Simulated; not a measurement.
## BSn: a polarisability from point charges

Computed with the program's Python interface.

Script `field_bsn.py`:
```python
# -*- coding: utf-8 -*-
'''Dipole of BSn in the field of point charges.'''

import dft as az
import numpy as np

GEOMETRY = '''
Sn    0.00000    0.00000    0.00000
B     0.00000    0.00000    2.16500
'''

bsn = az.Crystal.molecule()
for line in GEOMETRY.strip().splitlines():
    symbol, *xyz = line.split()
    bsn = bsn.atom(symbol, [float(v) for v in xyz])

calculation = bsn.calculation()
calculation = calculation.basis(gaussian='def2-SVPD').functional('cam_b3lyp')
calculation = calculation.spin('collinear', total=3)
calculation = calculation.forces()
# charges +q and -q at -R and +R make a nearly even field 2 k q / R^2 at the centre
centre = np.mean([site.position_ang for site in bsn.cartesian_sites], axis=0)
field = 2 * 14.399645 * 3.0 / 30.0 ** 2


def dipole(axis, sign):
    arm = 30.0 * np.eye(3)[axis]
    pair = [{'charge': sign * 3.0, 'position_ang': (centre - arm).tolist()}, {'charge': -sign * 3.0, 'position_ang': (centre + arm).tolist()}]
    deck = calculation.input().set(az.key.basis.gaussian.point_charges, pair)
    return np.array(az.Session.from_dict(deck).plan().execute().report['charge_distribution']['dipole_moment_e_ang'])


print(f'field {field:.4f} V/A')
alpha = np.array([(dipole(axis, 1) - dipole(axis, -1)) / (2 * field) * 14.399645 for axis in range(3)])
print('polarisability tensor (A^3)')
print(np.array2string(alpha, precision=3, suppress_small=True))
print(f'mean {np.trace(alpha) / 3:.3f} A^3 = {np.trace(alpha) / 3 / 0.14818471:.2f} bohr^3')
```

```console
$ python field_bsn.py
field 0.0960 V/A
polarisability tensor (A^3)
[[ 8.007  0.     0.   ]
 [-0.     8.007  0.   ]
 [ 0.     0.    15.126]]
mean 10.380 A^3 = 70.05 bohr^3
```

The settings weren't tested for convergence. The geometry is a force-field or estimated start, not a minimum of this method, and the basis set is short of its limit. The field of two point charges is only nearly even. def2 sets replace the cores of elements past krypton by effective core potentials. The species is open-shell (spin multiplicity 4). The spin state was assumed, and another may lie lower. Finished in 12 s on 1 thread of Intel(R) Xeon(R) Platinum 8488C (Sapphire Rapids), with other jobs on the host, peak memory 0.21 GiB.

(A comment or docstring line of the script was reworded after the run, the code is as it ran; lines on the test bed's own set-up are left out of the output.)
